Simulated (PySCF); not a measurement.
# 1-ethyl-4-fluorobenzene: a tour of settings, part 2 of 2

PySCF 2.14.0. Atoms count from 0. The steps go on from the part before.

### Step 6. Indirect couplings: PBE0/pcSseg-0

Job settings and geometry (Å):

```
{"job": {"kind": "j", "xc": "PBE0", "basis": "pcSseg-0", "scf": {"guess": "huckel"}}, "charge": 0, "multiplicity": 1}
C     -2.380899     0.427126    -0.706604
C     -1.669198    -0.573653     0.206222
C     -0.190462    -0.310481     0.220312
C      0.360546     0.576879     1.136886
C      1.714530     0.858906     1.131270
C      2.515882     0.240660     0.189881
F      3.841170     0.507414     0.177257
C      1.999733    -0.644615    -0.737719
C      0.643220    -0.913259    -0.713930
H     -3.451499     0.237175    -0.717106
H     -2.003319     0.346531    -1.723343
H     -2.211175     1.443610    -0.358941
H     -2.070364    -0.486289     1.217652
H     -1.861335    -1.586911    -0.151602
H     -0.277554     1.053633     1.866606
H      2.150525     1.543806     1.841487
H      2.654399    -1.109086    -1.458374
H      0.227040    -1.605128    -1.431611
```

Method: PBE0/pcSseg-0 indirect spin-spin coupling, non-relativistic, gas phase.

The log of the run:

```text
final grid: 149616 points
cycle   1  E = -399.0781043870  dE =  5.883e+00  |g| = 5.273e+00  |ddm| = 7.048e+00
cycle   2  E = -357.8348210980  dE =  4.124e+01  |g| = 9.800e+00  |ddm| = 2.745e+01
cycle   3  E = -406.3662936702  dE = -4.853e+01  |g| = 3.096e+00  |ddm| = 2.708e+01
cycle   4  E = -406.8092618984  dE = -4.430e-01  |g| = 2.424e+00  |ddm| = 5.888e+00
cycle   5  E = -408.6728043616  dE = -1.864e+00  |g| = 4.702e-01  |ddm| = 3.781e+00
cycle   6  E = -408.7314895901  dE = -5.869e-02  |g| = 1.311e-01  |ddm| = 6.396e-01
cycle   7  E = -408.7345103566  dE = -3.021e-03  |g| = 5.414e-02  |ddm| = 1.736e-01
cycle   8  E = -408.7352390450  dE = -7.287e-04  |g| = 9.180e-03  |ddm| = 5.965e-02
cycle   9  E = -408.7352569386  dE = -1.789e-05  |g| = 2.915e-03  |ddm| = 1.534e-02
cycle  10  E = -408.7352591796  dE = -2.241e-06  |g| = 7.588e-04  |ddm| = 4.427e-03
cycle  11  E = -408.7352592977  dE = -1.181e-07  |g| = 2.959e-04  |ddm| = 1.244e-03
cycle  12  E = -408.7352593143  dE = -1.659e-08  |g| = 8.180e-05  |ddm| = 4.189e-04
cycle  13  E = -408.7352593161  dE = -1.746e-09  |g| = 2.533e-05  |ddm| = 1.438e-04
cycle  14  E = -408.7352593162  dE = -1.216e-10  |g| = 1.489e-05  |ddm| = 5.425e-05
converged SCF energy = -408.7352593162

Indirect spin-spin couplings (Hz)
  i      j    bonds     total        FC       PSO       DSO        SD
  0 C    6 F    6      6.194     5.999     0.088    -0.148     0.255
  0 C    9 H    1    134.484   132.240     1.530     0.714         -
  0 C   10 H    1    135.517   133.300     1.457     0.760         -
  0 C   11 H    1    135.554   133.337     1.457     0.760         -
  0 C   12 H    2     -8.031    -8.077     0.194    -0.147         -
  0 C   13 H    2     -8.026    -8.072     0.194    -0.147         -
  0 C   14 H    4     -1.116    -1.136    -0.002     0.022         -
  0 C   15 H    5      0.455     0.544     0.089    -0.179         -
  0 C   16 H    5      0.455     0.545     0.089    -0.179         -
  0 C   17 H    4     -1.116    -1.135    -0.002     0.021         -
  1 C    6 F    5     -1.537    -1.449     0.066    -0.213     0.059
  1 C    9 H    2     -6.163    -6.215     0.191    -0.139         -
  1 C   10 H    2     -7.071    -7.120     0.157    -0.107         -
  1 C   11 H    2     -7.067    -7.117     0.157    -0.107         -
  1 C   12 H    1    135.987   133.605     1.380     1.002         -
  1 C   13 H    1    135.990   133.607     1.380     1.002         -
  1 C   14 H    3      5.013     4.987    -0.097     0.124         -
  1 C   17 H    3      5.017     4.991    -0.098     0.124         -
  2 C    6 F    4     18.598    11.915     0.162    -0.242     6.762
  2 C    9 H    3     10.094    10.302     0.121    -0.329         -
  2 C   10 H    3      2.765     2.641    -0.055     0.180         -
  2 C   11 H    3      2.767     2.643    -0.056     0.180         -
  2 C   12 H    2     -8.989    -8.844    -0.201     0.056         -
  2 C   13 H    2     -8.987    -8.841    -0.202     0.056         -
  2 C   14 H    2     -5.393    -4.056    -1.182    -0.155         -
  2 C   15 H    3      8.394     8.793     0.017    -0.415         -
  2 C   16 H    3      8.396     8.795     0.016    -0.415         -
  2 C   17 H    2     -5.386    -4.049    -1.181    -0.156         -
  3 C    6 F    3      1.134     3.245     0.812    -0.301    -2.622
  3 C   10 H    4     -0.349    -0.310     0.074    -0.112         -
  3 C   11 H    4     -0.238    -0.370    -0.100     0.232         -
  3 C   12 H    3      5.638     5.759    -0.301     0.181         -
  3 C   13 H    3      6.655     6.906     0.104    -0.355         -
  3 C   14 H    1    174.150   172.551     0.511     1.088         -
  3 C   15 H    2     -6.622    -5.287    -1.062    -0.273         -
  3 C   16 H    4     -2.628    -2.379     0.160    -0.409         -
  3 C   17 H    3      8.380     8.751     0.093    -0.464         -
  4 C    6 F    2     62.577    76.311   -18.525    -0.065     4.856
  4 C    9 H    5     -0.292    -0.159     0.095    -0.228         -
  4 C   11 H    5      0.202     0.195     0.021    -0.014         -
  4 C   12 H    4     -0.796    -0.684     0.067    -0.178         -
  4 C   14 H    2     -5.152    -3.856    -1.064    -0.232         -
  4 C   15 H    1    179.334   177.581     0.667     1.086         -
  4 C   16 H    3      5.022     5.357     0.154    -0.489         -
  4 C   17 H    4     -3.093    -2.830     0.141    -0.405         -
  5 C    6 F    1   -441.654  -440.310    -7.310     1.127     4.838
  5 C    9 H    6      0.318     0.428     0.077    -0.187         -
  5 C   10 H    6     -0.228    -0.187    -0.001    -0.040         -
  5 C   11 H    6     -0.228    -0.187    -0.001    -0.040         -
  5 C   12 H    5      0.861     0.993     0.046    -0.178         -
  5 C   13 H    5      0.854     0.986     0.046    -0.178         -
  5 C   14 H    3     11.428    11.743     0.067    -0.381         -
  5 C   15 H    2    -10.043    -8.869    -1.033    -0.140         -
  5 C   16 H    2    -10.056    -8.882    -1.034    -0.140         -
  5 C   17 H    3     11.430    11.745     0.067    -0.381         -
  6 F    7 C    2     62.582    76.314   -18.524    -0.065     4.857
  6 F    8 C    3      1.132     3.240     0.815    -0.301    -2.621
  6 F    9 H    7      0.292     0.645     0.393    -0.701    -0.045
  6 F   10 H    7     -0.276    -0.251     0.329    -0.448     0.094
  6 F   11 H    7     -0.277    -0.252     0.329    -0.448     0.094
  6 F   12 H    6      1.048     1.485     0.437    -0.794    -0.080
  6 F   13 H    6      1.037     1.474     0.437    -0.794    -0.080
  6 F   14 H    4      4.852     5.497     0.735    -1.266    -0.113
  6 F   15 H    3      4.260     8.301    -3.197     0.051    -0.894
  6 F   16 H    3      4.274     8.317    -3.201     0.053    -0.895
  6 F   17 H    4      4.851     5.495     0.736    -1.266    -0.114
  7 C    9 H    5     -0.292    -0.159     0.095    -0.228         -
  7 C   10 H    5      0.202     0.195     0.021    -0.014         -
  7 C   13 H    4     -0.789    -0.678     0.067    -0.178         -
  7 C   14 H    4     -3.094    -2.830     0.141    -0.405         -
  7 C   15 H    3      5.024     5.359     0.154    -0.489         -
  7 C   16 H    1    179.349   177.596     0.667     1.086         -
  7 C   17 H    2     -5.160    -3.865    -1.064    -0.232         -
  8 C   10 H    4     -0.235    -0.367    -0.100     0.232         -
  8 C   11 H    4     -0.348    -0.310     0.074    -0.113         -
  8 C   12 H    3      6.657     6.908     0.104    -0.354         -
  8 C   13 H    3      5.644     5.764    -0.302     0.181         -
  8 C   14 H    3      8.383     8.754     0.093    -0.464         -
  8 C   15 H    4     -2.628    -2.379     0.159    -0.409         -
  8 C   16 H    2     -6.605    -5.270    -1.062    -0.273         -
  8 C   17 H    1    174.148   172.548     0.511     1.088         -
  9 H   10 H    2    -13.430   -12.051     1.036    -2.414         -
  9 H   11 H    2    -13.425   -12.047     1.036    -2.415         -
  9 H   12 H    3      2.142     2.425     0.070    -0.354         -
  9 H   13 H    3      2.137     2.421     0.071    -0.354         -
  9 H   14 H    5     -0.419    -0.066     0.259    -0.613         -
  9 H   15 H    6     -0.396     0.084     0.379    -0.859         -
  9 H   16 H    6     -0.396     0.084     0.379    -0.859         -
  9 H   17 H    5     -0.419    -0.066     0.260    -0.613         -
 10 H   11 H    2    -13.675   -12.398     0.950    -2.227         -
 10 H   12 H    3      7.795     9.391     1.081    -2.677         -
 10 H   13 H    3      2.580     2.823     0.070    -0.313         -
 10 H   14 H    5     -0.421     0.065     0.353    -0.839         -
 10 H   15 H    6     -0.488    -0.042     0.330    -0.775         -
 10 H   16 H    6     -0.176    -0.032     0.133    -0.277         -
 10 H   17 H    5      0.701     0.061    -0.542     1.182         -
 11 H   12 H    3      2.577     2.820     0.071    -0.314         -
 11 H   13 H    3      7.796     9.392     1.081    -2.677         -
 11 H   14 H    5      0.703     0.059    -0.545     1.190         -
 11 H   15 H    6     -0.176    -0.032     0.133    -0.277         -
 11 H   16 H    6     -0.488    -0.042     0.329    -0.775         -
 11 H   17 H    5     -0.421     0.066     0.354    -0.841         -
 12 H   13 H    2    -12.809   -11.823     0.886    -1.872         -
 12 H   14 H    4      0.367    -0.541    -0.820     1.728         -
 12 H   15 H    5     -0.219     0.168     0.319    -0.706         -
 12 H   16 H    5     -0.401     0.294     0.538    -1.233         -
 12 H   17 H    4     -1.123    -0.340     0.595    -1.378         -
 13 H   14 H    4     -1.123    -0.338     0.596    -1.380         -
 13 H   15 H    5     -0.401     0.294     0.538    -1.233         -
 13 H   16 H    5     -0.219     0.168     0.320    -0.707         -
 13 H   17 H    4      0.372    -0.539    -0.821     1.732         -
 14 H   15 H    3      6.117     6.402    -0.114    -0.172         -
 14 H   16 H    5     -0.533     0.537     0.727    -1.798         -
 14 H   17 H    4     -0.207     0.904     0.751    -1.862         -
 15 H   17 H    5     -0.533     0.537     0.727    -1.798         -
 16 H   17 H    3      6.115     6.401    -0.114    -0.173         -
```

Wall time 13 s (1 thread of Arm Neoverse V2, shared host); peak memory 0.72 GiB.

The basis is not made for couplings: without tight functions at the nuclei these values are rough.


| pair | bonds | J (Hz) | Fermi contact (Hz) | dihedral (°) |
| --- | --- | --- | --- | --- |
| C5–F6 | 1 | -441.7 | -440.3 | – |
| C4–H15 | 1 | 179.3 | 177.6 | – |
| C3–H14 | 1 | 174.1 | 172.5 | – |
| C1–H12 | 1 | 136.0 | 133.6 | – |
| C0–H9 | 1 | 135.2 | 133.0 | – |
| C4–F6 | 2 | 62.6 | 76.3 | – |
| H9–H10 | 2 | -13.5 | -12.2 | – |
| H12–H13 | 2 | -12.8 | -11.8 | – |
| C5–H15 | 2 | -10.0 | -8.9 | – |
| C2–H12 | 2 | -9.0 | -8.8 | – |
| C0–H12 | 2 | -8.0 | -8.1 | – |
| C1–H9 | 2 | -6.8 | -6.8 | – |
| C3–H15 | 2 | -6.6 | -5.3 | – |
| C2–H14 | 2 | -5.4 | -4.1 | – |
| C5–H14 | 3 | 11.4 | 11.7 | -180 |
| C2–H15 | 3 | 8.4 | 8.8 | -180 |
| C3–H17 | 3 | 8.4 | 8.8 | 180 |
| C3–H12 | 3 | 6.1 | 6.3 | – |
| H14–H15 | 3 | 6.1 | 6.4 | 0 |
| C2–H9 | 3 | 5.2 | 5.2 | – |
| C4–H16 | 3 | 5.0 | 5.4 | 180 |
| C1–H14 | 3 | 5.0 | 5.0 | 2 |
| F6–H15 | 3 | 4.3 | 8.3 | 0 |
| C2–F6 | 4 | 18.6 | 11.9 | – |
| F6–H14 | 4 | 4.9 | 5.5 | – |
| C4–H17 | 4 | -3.1 | -2.8 | – |
| C3–H16 | 4 | -2.6 | -2.4 | – |
| C0–H14 | 4 | -1.1 | -1.1 | – |

The spin-dipole term was solved for some atoms only; pairs without it lack that part.

The response was solved for the nuclei of F, H alone, so couplings that need other nuclei can be missing.

Joined with the shifts from before (B97-2/pcSseg-1, unscaled), the couplings predict the line list below for 600 MHz.

¹H NMR δ 7.39 (dd, J = 6.1, 4.9 Hz, 2H), 7.23 (dd, J = 6.1, 4.3 Hz, 2H), 2.61 (qd, J = 4.2, 1.0 Hz, 2H), 1.19 (t, J = 4.2 Hz, 3H). The letters are first-order; like nuclei with unlike couplings give more lines.

### Step 7. Results

This closing draws on all 2 parts.

| quantity | value |
| --- | --- |
| ¹³C shifts against TMS (B97-2/pcSseg-1, means over atoms taken as alike) | 168.2, 143.3, 131.8, 118.7, 34.5, 22.9 ppm |
| ¹H shifts against TMS (B97-2/pcSseg-1, means over atoms taken as alike) | 7.39, 7.23, 2.61, 1.19 ppm |
| ¹⁹F shifts against CFCl3 (B97-2/pcSseg-1) | -120.9 ppm |
| largest coupling of the table (PBE0/pcSseg-0) | ¹J(C,F) C5–F6, -441.7 Hz |
| property runs in this session | 5, of which 2 failed and 1 gave unsound results |

Single values in the summary come from the first run of each kind that ended normally (B97-2/pcSseg-1; PBE0/pcSseg-0), which need not be the best level. At B97-2/pcSseg-1: The widest tensor belongs to C2: span 223 ppm, with a paramagnetic part of -219 ppm. NICS(1)zz of -27 ppm above the planar ring from C2 marks a diatropic (aromatic) ring current. Of the pairs tabulated at PBE0/pcSseg-0, C5–F6 couples most strongly (-441.7 Hz; Fermi contact -440.3 Hz). Couplings across rotatable bonds belong to this one conformer; where others are populated, the observed values are averages. Couplings from bases without tight functions are rough.
